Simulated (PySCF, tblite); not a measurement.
# C5H13BNP: geometry, infrared bands and NMR shifts

Wanted: the infrared bands and NMR shifts of C5H13BNP (`CC/C=C(\C)B(N)P`), by calculation.

Programs: tblite 0.8.0 and PySCF 2.14.0, with density-fitted response routines of our own. Each step states its level of theory. These are calculated values for one molecule in the gas phase, unless marked as measured. Atoms are numbered from 0 throughout.

### Step 1. The starting structure

21 atoms, charge 0, multiplicity 1; geometry from: force field or distance geometry start.

Bonds of the start (Å): C0–C1 1.52, C1–C2 1.50, C2–C3 1.35, C3–C4 1.52, C3–B5 1.60, B5–N6 1.52, B5–P7 1.94, C0–H8 1.11, C0–H9 1.12, C0–H10 1.11, C1–H11 1.12, C1–H12 1.10, C2–H13 1.09, C4–H14 1.11, C4–H15 1.11, C4–H16 1.10, N6–H17 1.05, N6–H18 1.05, P7–H19 1.45, P7–H20 1.46.

### Step 2. Geometry optimisation with GFN2-xTB

The job: settings as JSON, then the geometry in Å.

```
{"job": {"kind": "relax", "xc": "GFN2-xTB", "basis": "xTB"}, "charge": 0, "multiplicity": 1}
C      2.719600     1.725700    -0.182300
C      1.988800     0.414500     0.082800
C      0.502300     0.569800     0.028500
C     -0.371200    -0.448700     0.180100
C      0.144200    -1.858600     0.447000
B     -1.948800    -0.206400     0.062400
N     -2.934300    -1.353200     0.195300
P     -2.656400     1.566300    -0.274800
H      3.814100     1.570000    -0.125000
H      2.417000     2.488000     0.579400
H      2.452400     2.100600    -1.197700
H      2.280400     0.048700     1.105000
H      2.316700    -0.334800    -0.652700
H      0.116000     1.570100    -0.174300
H      0.668200    -2.219700    -0.462700
H      0.844800    -1.858700     1.311500
H     -0.662400    -2.569800     0.686200
H     -2.686300    -2.086300    -0.510700
H     -2.818400    -1.770600     1.155300
H     -2.198600     1.582600    -1.651100
H     -3.997100     1.087500    -0.602900
```

Launch:

```sh
OMP_NUM_THREADS=1 python probes_run.py task.json out
```

The driver reads the jobs from task.json and runs them one after another.

Output:

```text
step      E/eV     max force
  0    -651.78975    1.430
  1    -651.96850    0.952
  2    -652.06605    0.540
  3    -652.07999    0.442
  4    -652.09479    0.175
  5    -652.09756    0.157
  6    -652.10172    0.147
  7    -652.10443    0.100
  8    -652.10580    0.085
  9    -652.10711    0.087
 10    -652.10862    0.111
 11    -652.11045    0.127
 12    -652.11225    0.111
 13    -652.11387    0.100
 14    -652.11557    0.111
 15    -652.11768    0.133
 16    -652.12001    0.152
 17    -652.12226    0.139
 18    -652.12479    0.151
 19    -652.12908    0.224
 20    -652.13842    0.458
 21    -652.15109    0.957
 22    -652.17888    0.829
 23    -652.23553    1.648
 24    -652.26841    1.061
 25    -652.34844    1.730
 26    -652.37339    1.199
 27    -652.47397    0.859
 28    -652.53083    2.188
 29    -652.61529    0.776
 30    -652.69024    0.518
 31    -652.73874    1.567
 32    -652.78595    0.592
 33    -652.81995    0.501
 34    -652.86325    1.336
 35    -652.89541    0.394
 36    -652.90744    0.285
 37    -652.92116    0.490
 38    -652.93083    0.183
 39    -652.93881    0.242
 40    -652.94402    0.227
 41    -652.95014    0.164
 42    -652.95553    0.133
 43    -652.95991    0.124
 44    -652.96291    0.108
 45    -652.96512    0.101
 46    -652.96691    0.097
 47    -652.96897    0.102
 48    -652.97119    0.127
 49    -652.97346    0.136
 50    -652.97556    0.108
 51    -652.97760    0.093
 52    -652.97987    0.097
 53    -652.98232    0.101
 54    -652.98443    0.115
 55    -652.98597    0.098
 56    -652.98715    0.067
 57    -652.98807    0.069
 58    -652.98873    0.058
 59    -652.98922    0.051
 60    -652.98972    0.051
 61    -652.99040    0.070
 62    -652.99127    0.080
 63    -652.99209    0.061
 64    -652.99264    0.047
 65    -652.99303    0.050
 66    -652.99338    0.044
 67    -652.99370    0.043
 68    -652.99392    0.037
 69    -652.99408    0.029
 70    -652.99427    0.028
 71    -652.99452    0.034
 72    -652.99479    0.036
 73    -652.99503    0.037
 74    -652.99523    0.033
 75    -652.99546    0.040
 76    -652.99573    0.043
 77    -652.99600    0.043
 78    -652.99625    0.043
 79    -652.99653    0.040
 80    -652.99689    0.056
 81    -652.99728    0.057
 82    -652.99760    0.039
 83    -652.99781    0.037
 84    -652.99799    0.034
 85    -652.99819    0.044
 86    -652.99844    0.044
 87    -652.99867    0.032
 88    -652.99887    0.029
 89    -652.99907    0.031
 90    -652.99930    0.038
 91    -652.99953    0.033
 92    -652.99977    0.032
 93    -653.00000    0.034
 94    -653.00021    0.034
 95    -653.00043    0.037
 96    -653.00065    0.036
 97    -653.00086    0.033
 98    -653.00105    0.034
 99    -653.00126    0.030
100    -653.00147    0.030
101    -653.00168    0.031
102    -653.00189    0.046
103    -653.00208    0.032
104    -653.00224    0.040
105    -653.00238    0.038
106    -653.00257    0.040
107    -653.00280    0.052
108    -653.00309    0.049
109    -653.00340    0.048
110    -653.00371    0.045
111    -653.00404    0.042
112    -653.00449    0.062
113    -653.00511    0.063
114    -653.00583    0.065
115    -653.00650    0.077
116    -653.00712    0.068
117    -653.00768    0.076
118    -653.00834    0.053
119    -653.00900    0.060
120    -653.00960    0.063
121    -653.01018    0.059
122    -653.01076    0.066
123    -653.01128    0.042
124    -653.01162    0.054
125    -653.01179    0.029
126    -653.01190    0.024
127    -653.01200    0.024
128    -653.01212    0.025
129    -653.01224    0.020
130    -653.01237    0.023
131    -653.01249    0.022
132    -653.01261    0.024
133    -653.01271    0.024
134    -653.01277    0.019
135    -653.01281    0.015
136    -653.01284    0.012
137    -653.01287    0.012
138    -653.01290    0.009
```

The steps of the relaxation: (not every step is listed)

```
step  energy from step 0 (eV)  largest force (eV/Å)
   0                   0.0000                1.4301
   1                  -0.1787                0.9518
   2                  -0.2763                0.5402
   3                  -0.2902                0.4416
   4                  -0.3050                0.1753
   5                  -0.3078                0.1570
   6                  -0.3120                0.1474
   7                  -0.3147                0.1003
   8                  -0.3161                0.0845
  20                  -0.3487                0.4577
  32                  -0.9962                0.5918
  44                  -1.1732                0.1081
  56                  -1.1974                0.0670
  68                  -1.2042                0.0371
  80                  -1.2071                0.0562
  92                  -1.2100                0.0324
 104                  -1.2125                0.0405
 116                  -1.2174                0.0683
 128                  -1.2224                0.0246
 133                  -1.2230                0.0237
 134                  -1.2230                0.0187
 135                  -1.2231                0.0149
 136                  -1.2231                0.0121
 137                  -1.2231                0.0118
 138                  -1.2231                0.0094
```

Distances of close pairs at the start and the end, largest changes first:

```
  bond  before (Å)  after (Å)  change (Å)
 B5–N6       1.518      1.386      -0.132
P7–H20       1.461      1.386      -0.075
P7–H19       1.451      1.383      -0.067
N6–H18       1.053      1.007      -0.046
N6–H17       1.048      1.007      -0.041
 C3–B5       1.600      1.562      -0.039
 C0–H9       1.119      1.088      -0.031
C1–H11       1.124      1.096      -0.028
```

The next job starts from the end point, and lists it.

### Step 3. Vibrational analysis with GFN2-xTB

The job: settings as JSON, then the geometry in Å.

```
{"job": {"kind": "ir", "xc": "GFN2-xTB", "basis": "xTB"}, "charge": 0, "multiplicity": 1}
C      2.641225     1.787905    -0.123649
C      1.992640     0.426187     0.094201
C      0.498364     0.496814     0.062213
C     -0.341561    -0.544619     0.084995
C      0.208037    -1.948944     0.127390
B     -1.882474    -0.292208     0.121654
N     -2.760794    -1.245107     0.613691
P     -2.588095     1.420820    -0.402164
H      3.725611     1.708037    -0.078554
H      2.316255     2.491623     0.639912
H      2.366019     2.188131    -1.097410
H      2.311037     0.018009     1.059971
H      2.341908    -0.273291    -0.672509
H      0.079317     1.497250     0.040571
H      0.980972    -2.082513    -0.628800
H      0.659553    -2.151484     1.099309
H     -0.571805    -2.685017    -0.052126
H     -2.466074    -2.129730     0.993701
H     -3.754216    -1.101370     0.690842
H     -1.982507     1.481143    -1.644368
H     -3.782332     0.955309    -0.929340
```

Output:

```text
mode    cm-1     km/mol
  1      33.0      0.57
  2      54.0      0.94
  3      82.7      0.83
  4      94.4      2.05
  5     130.4      1.06
  6     161.0      6.58
  7     220.3      0.51
  8     231.9      0.06
  9     272.2      0.41
 10     300.9      0.31
 11     368.3      6.86
 12     387.2      2.36
 13     436.4      5.31
 14     465.8      9.42
 15     567.0      0.87
 16     592.9    179.02
 17     622.6     17.73
 18     728.6     12.81
 19     743.0      7.01
 20     763.1      4.21
 21     794.6      1.37
 22     848.5      1.88
 23     938.7     33.15
 24     991.5     72.88
 25    1027.6      3.35
 26    1038.0     43.96
 27    1072.9      2.00
 28    1092.5     16.36
 29    1131.6     13.75
 30    1151.4     25.06
 31    1193.9     19.00
 32    1240.6      0.22
 33    1294.3      2.80
 34    1344.4      9.98
 35    1358.7    162.97
 36    1399.7      6.03
 37    1415.7      1.28
 38    1465.5      2.59
 39    1487.5      4.13
 40    1498.8      6.82
 41    1504.7      2.80
 42    1507.5      2.36
 43    1533.4    118.65
 44    1660.7     54.25
 45    2287.5    141.70
 46    2379.4    179.30
 47    2916.9     35.96
 48    2944.0     23.30
 49    2986.1     31.75
 50    3005.0     19.97
 51    3016.6     53.42
 52    3028.3     78.50
 53    3030.2     44.37
 54    3034.9     42.80
 55    3035.9     23.20
 56    3471.3      2.04
 57    3505.6      2.02
```

The strongest bands and the atoms that carry them (share of the mass-weighted mode):

```
cm⁻¹  km/mol                        atoms
 593   179.0  H17 44 %, H18 30 %, N6 21 %
 992    72.9    B5 24 %, C4 12 %, H8 10 %
1359   163.0             B5 55 %, N6 14 %
1533   118.7  H17 37 %, H18 37 %, N6 17 %
1661    54.2             C2 49 %, C3 47 %
2288   141.7           H20 62 %, H19 35 %
2379   179.3           H19 62 %, H20 35 %
3028    78.5                      H8 76 %
```

### Step 4. Shielding tensors: PBE0/pcSseg-1

The job, as its differences from that of step 3:

```diff
@@ -1,2 +1,2 @@
-{"job": {"kind": "ir", "xc": "GFN2-xTB", "basis": "xTB"}, "charge": 0, "multiplicity": 1}
+{"job": {"kind": "nmr", "xc": "PBE0", "basis": "pcSseg-1"}, "charge": 0, "multiplicity": 1}
 C      2.641225     1.787905    -0.123649
```

With the program's defaults for keys left out, this is: GIAO PBE0/pcSseg-1 NMR shielding, non-relativistic, gas phase.

Output:

```text
coarse grid: 17264 points
cycle   1  E = -618.7113578833  dE =  7.550e-01  |g| = 5.082e-01  |ddm| = 3.992e+00
cycle   2  E = -618.7000830750  dE =  1.127e-02  |g| = 5.663e-01  |ddm| = 1.045e+00
cycle   3  E = -618.7799977746  dE = -7.991e-02  |g| = 8.119e-02  |ddm| = 5.906e-01
cycle   4  E = -618.7812894398  dE = -1.292e-03  |g| = 4.302e-02  |ddm| = 1.163e-01
cycle   5  E = -618.7817396242  dE = -4.502e-04  |g| = 9.448e-03  |ddm| = 4.379e-02
cycle   6  E = -618.7817610522  dE = -2.143e-05  |g| = 3.679e-03  |ddm| = 1.300e-02
cycle   7  E = -618.7817639262  dE = -2.874e-06  |g| = 8.601e-04  |ddm| = 3.449e-03
final grid: 160008 points
cycle   8  E = -618.8259377169  dE = -6.027e-05  |g| = 1.016e-02  |ddm| = 4.552e-02
cycle   9  E = -618.8259287420  dE =  8.975e-06  |g| = 1.190e-02  |ddm| = 2.037e-02
cycle  10  E = -618.8259641845  dE = -3.544e-05  |g| = 9.894e-04  |ddm| = 1.097e-02
cycle  11  E = -618.8259643843  dE = -1.998e-07  |g| = 3.686e-04  |ddm| = 1.032e-03
cycle  12  E = -618.8259644150  dE = -3.069e-08  |g| = 1.047e-04  |ddm| = 4.074e-04
cycle  13  E = -618.8259644172  dE = -2.293e-09  |g| = 4.590e-05  |ddm| = 1.249e-04
cycle  14  E = -618.8259644178  dE = -5.209e-10  |g| = 7.002e-06  |ddm| = 4.524e-05
converged SCF energy = -618.8259644178

GIAO shielding tensors (ppm)
atom      isotropic    diamagn.    paramagn.     s11        s22        s33       span
  0 C      171.277     245.403     -74.126    156.956    170.711    186.165     29.209
  1 C      160.425     249.216     -88.791    151.021    162.191    168.063     17.041
  2 C       26.175     260.765    -234.590    -87.528     39.662    126.390    213.918
  3 C       39.934     260.848    -220.913    -65.613     15.164    170.251    235.864
  4 C      171.601     249.872     -78.270    158.118    173.064    183.622     25.504
  5 B       57.020     197.497    -140.477     21.108     37.576    112.377     91.269
  6 N      159.595     316.393    -156.798     74.429    192.046    212.310    137.881
  7 P      567.465     968.834    -401.368    475.873    595.450    631.073    155.199
  8 H       30.504      26.998       3.506     25.630     28.142     37.741     12.111
  9 H       30.457      29.401       1.056     26.598     28.629     36.146      9.548
 10 H       30.510      29.624       0.886     26.680     28.741     36.108      9.429
 11 H       29.643      32.058      -2.415     24.376     29.947     34.607     10.231
 12 H       29.481      32.722      -3.241     24.441     30.511     33.491      9.050
 13 H       25.467      37.832     -12.365     21.032     22.545     32.824     11.793
 14 H       29.919      32.093      -2.175     25.332     29.447     34.977      9.646
 15 H       30.164      31.638      -1.474     26.196     28.017     36.278     10.082
 16 H       30.010      32.333      -2.324     25.015     30.563     34.451      9.437
 17 H       27.619      32.347      -4.729     21.750     26.257     34.849     13.099
 18 H       27.696      30.106      -2.410     21.788     26.912     34.387     12.599
 19 H       30.087      31.916      -1.829     24.684     29.194     36.381     11.697
 20 H       30.416      31.015      -0.599     25.315     28.246     37.688     12.373
```

It took 82 s on 1 thread of Arm Neoverse N1, shared host; peak memory 1 GiB.

The references, computed at this level on geometries of the same kind, shield at (ppm): 1H TMS 31.72, 13C TMS 186.9, 15N NH3 267.7, 31P H3PO4 318.4, 11B BF3·OEt2 100.1. Their shielding less the atom's gives the shift. The references are single molecules in the gas phase, so shifts against H2O, NH3, PH3, H3PO4 or CFCl3 are not on the usual liquid scales and can be off by tens of ppm. Atoms listed in one row are averaged.

```
        atoms                           environment  σ (ppm)  δ (ppm)  δ scaled to CDCl3
           C2                             alkene CH     26.2    160.8              155.0
           C3       fully substituted alkene carbon     39.9    147.0              141.5
           C1                       allylic sp3 CH2    160.4     26.5               23.9
           C0                         methyl carbon    171.3     15.6               13.4
           C4                 allylic methyl carbon    171.6     15.3               13.0
          H13              hydrogen on an alkene CH    25.47     6.25               6.00
     H17, H18    hydrogen on a nitrogen bonded to B    27.66     4.06                  –
     H11, H12        hydrogen on an allylic sp3 CH2    29.56     2.15               2.14
H14, H15, H16  hydrogen on an allylic methyl carbon    30.03     1.69               1.70
     H19, H20  hydrogen on a phosphorus bonded to B    30.25     1.47                  –
  H8, H9, H10           hydrogen on a methyl carbon    30.49     1.23               1.26
           B5               boron bonded to C, N, P     57.0     43.0                  –
           N6             nitrogen bonded to B, 2 H    159.6    108.1                  –
           P7           phosphorus bonded to B, 2 H    567.5   -249.1                  –
```

The scaled column applies a straight-line fit of computed shieldings to shifts measured in CDCl3 (root-mean-square error 0.16 ppm for H, 1.9 ppm for C).

The run also stored atomic charges by several schemes (e):

```
atoms  Mulliken    IAO  Hirshfeld  ESP fit
   C0     -0.27  -0.41      -0.12    -0.39
   C1     -0.23  -0.26      -0.07     0.22
   C2     -0.18  -0.11      -0.03    -0.27
   C3     -0.43  -0.12      -0.08     0.07
   C4     -0.20  -0.42      -0.12    -0.52
   B5      0.38   0.06       0.10     0.32
   N6     -0.43  -0.53      -0.24    -0.85
   P7     -0.17   0.02      -0.03    -0.43
```

Mayer bond orders: C0–C1 1.07, C1–C2 1.02, C2–C3 1.90, C3–C4 1.09, C3–B5 0.92, B5–N6 1.36, B5–P7 1.04.

Orbitals, density, ELF and potential are computed afterwards from the orbital file.

Frontier orbitals at PBE0/pcSseg-1, with the share of their density that lies nearest to each atom:

```
orbital  energy (eV)                                  lies on
   HOMO        -6.60  P7 42 %; C2, C3 about 14 % each; B5 7 %
   LUMO        -0.49                C2 25 %; B5 24 %; C3 16 %
```

ELF in a plane through or near 10 of the atoms.

Values, 10 rows by 14 columns:
```
0.00 0.00 0.00 0.00 0.00 0.00 0.00 0.00 0.01 0.01 0.00 0.00 0.00 0.00
0.00 0.00 0.00 0.00 0.00 0.00 0.00 0.20 0.78 0.69 0.11 0.00 0.00 0.00
0.00 0.00 0.00 0.01 0.02 0.00 0.00 0.44 0.81 0.39 0.75 0.29 0.00 0.00
0.00 0.00 0.02 0.21 0.46 0.02 0.99 0.05 0.49 0.20 0.43 0.04 0.00 0.00
0.00 0.02 0.91 0.74 0.41 0.12 0.90 0.14 0.47 0.41 0.19 0.86 0.01 0.00
0.00 0.02 0.99 0.91 0.73 0.37 0.51 0.57 0.91 0.76 0.32 0.91 0.06 0.00
0.00 0.00 0.00 0.01 0.65 0.80 0.02 0.58 0.18 0.08 0.99 0.16 0.00 0.00
0.00 0.00 0.00 0.00 0.04 0.02 0.60 1.00 0.33 0.04 0.19 0.00 0.00 0.00
0.00 0.00 0.00 0.00 0.00 0.00 0.21 0.83 0.05 0.01 0.00 0.00 0.00 0.00
0.00 0.00 0.00 0.00 0.00 0.00 0.00 0.00 0.00 0.00 0.00 0.00 0.00 0.00
```
The map spans 13.4 Å across and 10.1 Å up, centred on the molecule. Atoms in the plane (x, y in Å): C0 (-3.1, 0.7), C2 (-0.6, 0.3), B5 (1.9, 0.4), N6 (3.0, -0.3), P7 (1.9, 2.3), H8 (-4.1, 0.2), H13 (-0.6, 1.3), H15 (0.2, -2.4), H17 (3.1, -1.3), H18 (3.9, 0.2).

On the surface of density 0.002 e/bohr³ the electrostatic potential runs from -1.31 V near P7 to 1.68 V near H18.

### Step 5. Results

| quantity | value |
| --- | --- |
| strongest single infrared mode (GFN2-xTB) | 2379 cm⁻¹, 179 km/mol |
| zero-point energy (GFN2-xTB) | 108.5 kcal/mol |
| 13C shifts against TMS (PBE0/pcSseg-1) | 160.8, 147.0, 26.5, 15.6, 15.3 ppm |
| 1H shifts against TMS (PBE0/pcSseg-1, means over atoms taken as alike) | 6.25, 4.06, 2.15, 1.69, 1.47, 1.23 ppm |
| 11B shifts against BF3·OEt2 (PBE0/pcSseg-1) | 43.0 ppm |
| 15N shifts against NH3 (PBE0/pcSseg-1) | 108.1 ppm |
| 31P shifts against H3PO4 (PBE0/pcSseg-1) | -249.1 ppm |
| surface potential, least and greatest | -1.31 V and 1.68 V |

What this shows: Over 138 steps the energy fell by 1.223 eV; of the close pairs, B5–N6 changed most, 1.518 to 1.386 Å. No mode is imaginary among the 57: a minimum at this level. The strongest single mode, at 2379 cm⁻¹, moves mainly H19 and H20. GFN2-xTB is a fitted tight-binding method: band positions and strengths are rough. Its intensities can rank the bands wrongly. At PBE0/pcSseg-1: Shielding is most anisotropic at C3 (span 236 ppm, paramagnetic term -221 ppm). At PBE0/pcSseg-1, counted by nearest atom on the grid, the HOMO lies on P7 42 %; C2, C3 about 14 % each, the LUMO on C2 25 %; B5 24 %.
